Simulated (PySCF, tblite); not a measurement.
# C₃H₁₂O₂SeSi₂: geometry, infrared bands and NMR shifts

Wanted: the infrared bands and NMR shifts of C₃H₁₂O₂SeSi₂ (`CCCO[Si@H](O)[Se][SiH3]`), by calculation.

Programs: tblite 0.8.0 and PySCF 2.14.0, with density-fitted response routines of our own. Each step states its level of theory. These are calculated values for one molecule in the gas phase, unless marked as measured. Atoms count from 0, in the outputs and in this text.

### 1 The starting structure

20 atoms, charge 0, multiplicity 1; geometry from: force field or distance geometry start.

Bonds of the start (Å): C0–C1 1.53, C1–C2 1.54, C2–O3 1.39, O3–Si4 1.73, Si4–O5 1.71, Si4–Se6 2.28, Se6–Si7 2.28, C0–H8 1.11, C0–H9 1.11, C0–H10 1.11, C1–H11 1.12, C1–H12 1.10, C2–H13 1.12, C2–H14 1.11, Si4–H15 1.47, O5–H16 0.99, Si7–H17 1.47, Si7–H18 1.47, Si7–H19 1.47.

### 2 Geometry optimisation with GFN2-xTB

Job settings and geometry (Å):

```
{"job": {"kind": "relax", "xc": "GFN2-xTB", "basis": "xTB"}, "charge": 0, "multiplicity": 1}
C     -2.023200     1.422300     0.586800
C     -2.273000    -0.016900     0.148100
C     -0.966700    -0.699800    -0.300700
O     -0.085500    -0.791600     0.772900
Si     1.385200    -1.539200     0.247600
O      1.532900    -3.088500     0.957000
Se     3.152300    -0.234600     0.867500
Si     2.363900     1.512000    -0.361400
H     -2.990600     1.879500     0.896400
H     -1.335300     1.464700     1.452900
H     -1.615400     2.013100    -0.256800
H     -2.706600    -0.595600     1.008500
H     -3.006600    -0.031100    -0.667300
H     -0.534200    -0.091800    -1.135300
H     -1.243800    -1.699900    -0.686000
H      1.408300    -1.683000    -1.213400
H      2.369300    -3.459400     0.574600
H      1.071300     1.951100     0.188500
H      2.166000     1.080900    -1.753100
H      3.326600     2.618300    -0.315200
```

The run is started by

```bash
$ OMP_NUM_THREADS=1 python probes_run.py task.json out
```

This one command runs all jobs of the session in turn.

Output:

```text
step      E/eV     max force
  0    -746.72672    3.084
  1    -747.05818    1.817
  2    -747.16685    1.126
  3    -747.19085    0.569
  4    -747.21210    0.287
  5    -747.21907    0.285
  6    -747.23441    0.418
  7    -747.24790    0.395
  8    -747.26435    0.318
  9    -747.27670    0.265
 10    -747.28722    0.229
 11    -747.29680    0.303
 12    -747.30654    0.382
 13    -747.31839    0.375
 14    -747.33350    0.291
 15    -747.34835    0.279
 16    -747.35925    0.254
 17    -747.36785    0.218
 18    -747.37535    0.265
 19    -747.38108    0.538
 20    -747.38888    0.201
 21    -747.39590    0.250
 22    -747.40338    0.204
 23    -747.40845    0.199
 24    -747.41433    0.135
 25    -747.41758    0.209
 26    -747.42059    0.149
 27    -747.42368    0.167
 28    -747.42779    0.161
 29    -747.43215    0.133
 30    -747.43483    0.131
 31    -747.43775    0.109
 32    -747.43993    0.099
 33    -747.44200    0.265
 34    -747.44373    0.111
 35    -747.44634    0.175
 36    -747.44942    0.172
 37    -747.45130    0.128
 38    -747.45344    0.102
 39    -747.45589    0.092
 40    -747.45787    0.115
 41    -747.45943    0.134
 42    -747.46093    0.117
 43    -747.46261    0.099
 44    -747.46469    0.135
 45    -747.46711    0.117
 46    -747.46957    0.107
 47    -747.47226    0.123
 48    -747.47543    0.152
 49    -747.47877    0.180
 50    -747.48156    0.185
 51    -747.48315    0.137
 52    -747.48560    0.108
 53    -747.48766    0.099
 54    -747.48985    0.115
 55    -747.49190    0.113
 56    -747.49396    0.105
 57    -747.49635    0.134
 58    -747.49919    0.161
 59    -747.50156    0.122
 60    -747.50231    0.201
 61    -747.50422    0.089
 62    -747.50513    0.066
 63    -747.50633    0.062
 64    -747.50708    0.066
 65    -747.50796    0.089
 66    -747.50888    0.102
 67    -747.51024    0.108
 68    -747.51209    0.108
 69    -747.51414    0.103
 70    -747.51599    0.117
 71    -747.51766    0.150
 72    -747.51963    0.136
 73    -747.52306    0.135
 74    -747.52736    0.157
 75    -747.53315    0.186
 76    -747.53742    0.153
 77    -747.54057    0.166
 78    -747.54216    0.111
 79    -747.54108    0.189
 80    -747.54397    0.074
 81    -747.54460    0.066
 82    -747.54523    0.063
 83    -747.54641    0.065
 84    -747.54705    0.061
 85    -747.54801    0.070
 86    -747.54874    0.074
 87    -747.54960    0.065
 88    -747.55042    0.059
 89    -747.55124    0.058
 90    -747.55195    0.065
 91    -747.55255    0.067
 92    -747.55304    0.060
 93    -747.55349    0.045
 94    -747.55391    0.039
 95    -747.55432    0.056
 96    -747.55472    0.061
 97    -747.55536    0.063
 98    -747.55634    0.083
 99    -747.55768    0.107
100    -747.55919    0.102
101    -747.56068    0.106
102    -747.56192    0.099
103    -747.56333    0.088
104    -747.56448    0.083
105    -747.56571    0.063
106    -747.56659    0.060
107    -747.56735    0.068
108    -747.56811    0.071
109    -747.56884    0.052
110    -747.56938    0.046
111    -747.56970    0.044
112    -747.56999    0.038
113    -747.57029    0.035
114    -747.57061    0.035
115    -747.57090    0.030
116    -747.57117    0.032
117    -747.57136    0.026
118    -747.57148    0.022
119    -747.57162    0.029
120    -747.57180    0.031
121    -747.57197    0.025
122    -747.57211    0.024
123    -747.57221    0.028
124    -747.57232    0.034
125    -747.57246    0.034
126    -747.57265    0.032
127    -747.57289    0.041
128    -747.57318    0.044
129    -747.57356    0.055
130    -747.57406    0.063
131    -747.57460    0.057
132    -747.57508    0.048
133    -747.57549    0.050
134    -747.57591    0.048
135    -747.57638    0.051
136    -747.57691    0.049
137    -747.57743    0.053
138    -747.57791    0.046
139    -747.57835    0.051
140    -747.57885    0.065
141    -747.57952    0.079
142    -747.58045    0.082
143    -747.58159    0.085
144    -747.58277    0.084
145    -747.58357    0.090
146    -747.58420    0.049
147    -747.58461    0.051
148    -747.58511    0.049
149    -747.58549    0.042
150    -747.58606    0.039
151    -747.58668    0.040
152    -747.58732    0.041
153    -747.58802    0.057
154    -747.58868    0.075
155    -747.58933    0.081
156    -747.58994    0.074
157    -747.59068    0.064
158    -747.59162    0.067
159    -747.59214    0.070
160    -747.59263    0.047
161    -747.59315    0.051
162    -747.59353    0.035
163    -747.59387    0.037
164    -747.59406    0.041
165    -747.59421    0.037
166    -747.59440    0.029
167    -747.59460    0.030
168    -747.59478    0.031
169    -747.59493    0.022
170    -747.59503    0.016
171    -747.59509    0.016
172    -747.59517    0.018
173    -747.59529    0.022
174    -747.59544    0.026
175    -747.59562    0.028
176    -747.59582    0.025
177    -747.59605    0.031
178    -747.59628    0.033
179    -747.59645    0.029
180    -747.59658    0.024
181    -747.59673    0.026
182    -747.59691    0.036
183    -747.59713    0.054
184    -747.59738    0.054
185    -747.59767    0.033
186    -747.59793    0.034
187    -747.59826    0.041
188    -747.59851    0.035
189    -747.59865    0.033
190    -747.59874    0.019
191    -747.59882    0.020
192    -747.59890    0.018
193    -747.59898    0.018
194    -747.59907    0.016
195    -747.59915    0.017
196    -747.59922    0.017
197    -747.59928    0.016
198    -747.59932    0.015
199    -747.59937    0.015
200    -747.59942    0.016
201    -747.59949    0.017
202    -747.59958    0.022
203    -747.59971    0.028
204    -747.59987    0.036
205    -747.60007    0.037
206    -747.60026    0.030
207    -747.60043    0.035
208    -747.60057    0.035
209    -747.60072    0.037
210    -747.60086    0.029
211    -747.60098    0.021
212    -747.60104    0.021
213    -747.60117    0.022
214    -747.60132    0.024
215    -747.60147    0.027
216    -747.60163    0.027
217    -747.60179    0.025
218    -747.60195    0.024
219    -747.60208    0.021
220    -747.60216    0.017
221    -747.60222    0.016
222    -747.60227    0.016
223    -747.60232    0.016
224    -747.60237    0.017
225    -747.60241    0.013
226    -747.60245    0.013
227    -747.60248    0.012
228    -747.60251    0.013
229    -747.60254    0.015
230    -747.60258    0.016
231    -747.60263    0.015
232    -747.60268    0.016
233    -747.60273    0.018
234    -747.60278    0.017
235    -747.60284    0.025
236    -747.60291    0.029
237    -747.60298    0.029
238    -747.60306    0.023
239    -747.60314    0.019
240    -747.60322    0.017
241    -747.60331    0.015
242    -747.60341    0.021
243    -747.60351    0.025
244    -747.60363    0.027
245    -747.60378    0.027
246    -747.60396    0.025
247    -747.60414    0.031
248    -747.60429    0.033
249    -747.60441    0.035
250    -747.60449    0.023
251    -747.60453    0.012
252    -747.60455    0.007
```

The steps of the relaxation: (not every step is listed)

```tsv
step	energy from step 0 (eV)	largest force (eV/Å)
0	0.0000	3.0845
1	-0.3315	1.8170
2	-0.4401	1.1255
3	-0.4641	0.5691
4	-0.4854	0.2872
5	-0.4923	0.2848
6	-0.5077	0.4177
7	-0.5212	0.3951
8	-0.5376	0.3180
31	-0.7110	0.1089
54	-0.7631	0.1153
77	-0.8139	0.1665
100	-0.8325	0.1016
123	-0.8455	0.0276
146	-0.8575	0.0486
169	-0.8682	0.0218
192	-0.8722	0.0185
215	-0.8747	0.0269
238	-0.8763	0.0234
247	-0.8774	0.0311
248	-0.8776	0.0329
249	-0.8777	0.0347
250	-0.8778	0.0228
251	-0.8778	0.0122
252	-0.8778	0.0071
```

Distances of close pairs at the start and the end, largest changes first:

```tsv
bond	before (Å)	after (Å)	change (Å)
O3–Si4	1.731	1.610	-0.122
Si4–O5	1.710	1.621	-0.089
O5–H16	0.992	0.954	-0.038
C1–H11	1.124	1.090	-0.033
C0–H8	1.114	1.087	-0.027
C2–H13	1.119	1.095	-0.024
C0–H9	1.107	1.087	-0.020
C0–H10	1.108	1.088	-0.020
```

The final coordinates are the input of the step that follows.

### 3 Vibrational analysis with GFN2-xTB

Job settings and geometry (Å):

```
{"job": {"kind": "ir", "xc": "GFN2-xTB", "basis": "xTB"}, "charge": 0, "multiplicity": 1}
C     -1.913293     0.863751     0.945432
C     -2.008983    -0.404176     0.106666
C     -1.019121    -0.385525    -1.052714
O      0.309746    -0.301831    -0.614922
Si     1.186914    -1.426466     0.131110
O      0.481665    -1.947551     1.494860
Se     3.086428    -0.282370     0.583978
Si     2.597801     1.667288    -0.507123
H     -2.605059     0.819437     1.782630
H     -0.905114     0.974243     1.336690
H     -2.150229     1.739439     0.344430
H     -1.790969    -1.272809     0.728788
H     -3.015150    -0.513298    -0.302659
H     -1.187850     0.494078    -1.682731
H     -1.141760    -1.286511    -1.664116
H      1.454347    -2.569354    -0.732531
H      1.007531    -2.281422     2.217185
H      1.457682     2.309720     0.134625
H      2.338092     1.360082    -1.907043
H      3.812174     2.453954    -0.330791
```

Output:

```text
mode    cm-1     km/mol
  1      25.4      0.50
  2      26.7      3.28
  3      52.7      0.93
  4      67.8      2.97
  5     120.2      0.25
  6     146.0      0.07
  7     152.9      0.63
  8     169.8     12.41
  9     194.4      1.49
 10     213.6      0.61
 11     261.3    137.32
 12     286.8     22.01
 13     338.6      5.44
 14     359.1     40.70
 15     410.2     55.23
 16     498.7      6.85
 17     516.7     43.52
 18     541.8     21.83
 19     665.6    248.05
 20     713.8     27.55
 21     733.9    120.99
 22     749.2    690.47
 23     760.5    141.83
 24     771.8    159.75
 25     805.7    295.85
 26     834.0     64.40
 27     905.8    112.57
 28     919.3     11.82
 29     943.2     77.54
 30    1046.8     82.10
 31    1114.8      3.10
 32    1146.0     38.90
 33    1164.1    183.35
 34    1242.1     16.03
 35    1257.8      4.46
 36    1337.9      6.64
 37    1344.2      5.13
 38    1411.2      3.92
 39    1473.7      1.92
 40    1478.6      0.14
 41    1498.2      2.24
 42    1500.1      4.42
 43    2290.5    200.40
 44    2303.4    283.91
 45    2308.1    153.95
 46    2312.5    297.71
 47    2913.3     54.11
 48    2938.5     31.70
 49    2980.8     49.30
 50    3006.8     11.46
 51    3030.7     46.05
 52    3042.4     43.80
 53    3047.1     22.82
 54    3665.1     40.54
```

The strongest bands and the atoms that carry them (share of the mass-weighted mode):

```tsv
cm⁻¹	km/mol	atoms
666	248.1	H15 79 %, Si4 11 %
749	690.5	H19 24 %, H18 18 %, H17 10 %, H15 10 %
772	159.8	H17 57 %, H19 27 %, H18 10 %
806	295.9	H16 65 %, O5 12 %
1164	183.3	O3 35 %, C2 27 %
2290	200.4	H15 94 %
2303	283.9	H17 92 %
2312	297.7	H18 82 %, H19 13 %
```

### 4 Nuclear shieldings: PBE0/pcSseg-1

Settings changed since step 3:

```diff
@@ -1,2 +1,2 @@
-{"job": {"kind": "ir", "xc": "GFN2-xTB", "basis": "xTB"}, "charge": 0, "multiplicity": 1}
+{"job": {"kind": "nmr", "xc": "PBE0", "basis": "pcSseg-1"}, "charge": 0, "multiplicity": 1}
 C     -1.913293     0.863751     0.945432
```

Method: GIAO PBE0/pcSseg-1 NMR shielding, non-relativistic, gas phase.

Output:

```text
coarse grid: 75720 points
cycle   1  E = -3251.3447796420  dE = -1.427e-01  |g| = 1.133e+00  |ddm| = 4.055e+00
cycle   2  E = -3251.1450672029  dE =  1.997e-01  |g| = 1.444e+00  |ddm| = 1.813e+00
cycle   3  E = -3251.5047942027  dE = -3.597e-01  |g| = 2.281e-01  |ddm| = 1.351e+00
cycle   4  E = -3251.5135899177  dE = -8.796e-03  |g| = 4.825e-02  |ddm| = 2.118e-01
cycle   5  E = -3251.5140940056  dE = -5.041e-04  |g| = 2.085e-02  |ddm| = 6.267e-02
cycle   6  E = -3251.5141765611  dE = -8.256e-05  |g| = 4.515e-03  |ddm| = 1.770e-02
cycle   7  E = -3251.5141794566  dE = -2.895e-06  |g| = 1.812e-03  |ddm| = 4.127e-03
final grid: 157432 points
cycle   8  E = -3251.5141998025  dE =  5.447e-07  |g| = 2.667e-03  |ddm| = 3.755e-03
cycle   9  E = -3251.5141980913  dE =  1.711e-06  |g| = 4.129e-03  |ddm| = 4.522e-03
cycle  10  E = -3251.5142010078  dE = -2.916e-06  |g| = 2.404e-04  |ddm| = 2.822e-03
cycle  11  E = -3251.5142010190  dE = -1.125e-08  |g| = 2.021e-05  |ddm| = 2.007e-04
cycle  12  E = -3251.5142010191  dE = -9.641e-11  |g| = 7.641e-06  |ddm| = 2.563e-05
converged SCF energy = -3251.5142010191

GIAO shielding tensors (ppm)
atom      isotropic    diamagn.    paramagn.     s11        s22        s33       span
  0 C      173.748     248.399     -74.651    159.664    175.399    186.181     26.517
  1 C      156.764     250.593     -93.829    145.078    154.734    170.479     25.402
  2 C      116.247     241.547    -125.300     85.735    109.437    153.570     67.835
  3 O      263.819     401.253    -137.433    208.183    272.770    310.505    102.322
  4 Si     365.944     881.277    -515.333    341.706    369.352    386.774     45.068
  5 O      254.690     390.147    -135.456    226.093    256.382    281.595     55.502
  6 Se    2302.818    3007.030    -704.212   2073.877   2142.893   2691.685    617.808
  7 Si     410.817     879.842    -469.025    377.802    405.419    449.231     71.430
  8 H       30.492      29.035       1.457     26.082     27.388     38.006     11.924
  9 H       29.805      32.836      -3.031     24.452     30.493     34.470     10.018
 10 H       30.917      30.582       0.335     27.300     27.988     37.464     10.164
 11 H       29.337      31.965      -2.628     25.087     29.533     33.390      8.304
 12 H       30.363      29.811       0.553     25.211     28.301     37.578     12.367
 13 H       27.862      30.910      -3.048     22.488     27.460     33.639     11.151
 14 H       27.352      30.001      -2.649     21.992     27.216     32.847     10.855
 15 H       25.952      29.008      -3.057     21.707     23.777     32.371     10.664
 16 H       29.543      31.014      -1.471     21.568     24.951     42.109     20.541
 17 H       26.966      30.644      -3.678     22.258     26.079     32.560     10.302
 18 H       27.072      29.694      -2.622     23.329     24.818     33.069      9.740
 19 H       27.203      28.506      -1.303     22.732     24.740     34.137     11.405
```

Wall time 1.7 min (1 thread of Arm Neoverse N1, shared host); peak memory 1.1 GiB.

The references, computed at this level on geometries of the same kind, shield at (ppm): 1H TMS 31.72, 13C TMS 186.9, 29Si TMS 349.2, 17O H2O 336.1, 77Se Me2Se 1758. Their shielding less the atom's gives the shift. The references are single molecules in the gas phase, so shifts against H2O, NH3, PH3, H3PO4 or CFCl3 are not on the usual liquid scales and can be off by tens of ppm. Atoms listed in one row are averaged.

```tsv
atoms	environment	σ (ppm)	δ (ppm)
C2	sp3 CH2 bonded to O	116.2	70.7
C1	sp3 CH2	156.8	30.2
C0	methyl carbon	173.7	13.2
H15	hydrogen on a silicon bonded to 2 O, Se	25.95	5.77
H17, H18, H19	hydrogen on a silicon bonded to Se	27.08	4.64
H14	hydrogen on an sp3 CH2 bonded to O	27.35	4.37
H13	hydrogen on an sp3 CH2 bonded to O	27.86	3.85
H11	hydrogen on an sp3 CH2	29.34	2.38
H16	hydrogen on an oxygen bonded to Si	29.54	2.17
H12	hydrogen on an sp3 CH2	30.36	1.35
H8, H9, H10	hydrogen on a methyl carbon	30.40	1.31
O5	oxygen bonded to Si, H	254.7	81.4
O3	oxygen bonded to C, Si	263.8	72.3
Si4	silicon bonded to 2 O, Se, H	365.9	-16.8
Si7	silicon bonded to Se, 3 H	410.8	-61.7
Se6	selenium bonded to 2 Si	2303	-545
```

The run also stored atomic charges by several schemes (e):

```tsv
atoms	Mulliken	IAO	Hirshfeld	ESP fit
C0	-0.28	-0.42	-0.12	-0.34
C1	-0.32	-0.27	-0.07	0.17
C2	0.10	-0.04	0.02	-0.09
O3	-0.66	-0.64	-0.20	-0.32
Si4	1.12	1.21	0.42	0.65
O5	-0.55	-0.80	-0.29	-0.64
Se6	-0.70	-0.40	-0.17	-0.37
Si7	0.55	0.52	0.28	0.26
```

Mayer bond orders: C0–C1 1.05, C1–C2 1.04, C2–O3 0.85, O3–Si4 0.98, Si4–O5 1.03, Si4–Se6 0.90, Se6–Si7 0.91.

### 5 What came out

| quantity | value |
| --- | --- |
| strongest single infrared mode (GFN2-xTB) | 749 cm⁻¹, 690 km/mol |
| zero-point energy (GFN2-xTB) | 91.5 kcal/mol |
| 13C shifts against TMS (PBE0/pcSseg-1) | 70.7, 30.2, 13.2 ppm |
| 1H shifts against TMS (PBE0/pcSseg-1, means over atoms taken as alike) | 5.77, 4.64, 4.37, 3.85, 2.38, 2.17, 1.35, 1.31 ppm |
| 17O shifts against H2O (PBE0/pcSseg-1) | 81.4, 72.3 ppm |
| 29Si shifts against TMS (PBE0/pcSseg-1) | -16.8, -61.7 ppm |
| 77Se shifts against Me2Se (PBE0/pcSseg-1) | -545 ppm |

The optimisation took 252 steps and gained 0.878 eV; among the close pairs (by a distance rule), O3–Si4 changed most, from 1.731 to 1.610 Å. No mode is imaginary among the 54: a minimum at this level. The strongest single mode, at 749 cm⁻¹, is spread over many atoms; the largest shares are those of H19, H18. Unscaled tight-binding wavenumbers are off by several per cent, some by more. Its intensities can rank the bands wrongly. C2 (sp3 CH2 bonded to O) lies farthest downfield among carbon, at 70.7 ppm; deshielded by the electronegative neighbour. At PBE0/pcSseg-1: The widest tensor belongs to Se6: span 618 ppm, with a paramagnetic part of -704 ppm. Spin-orbit coupling is left out, which matters for shieldings and couplings at and beside the heavy atoms.
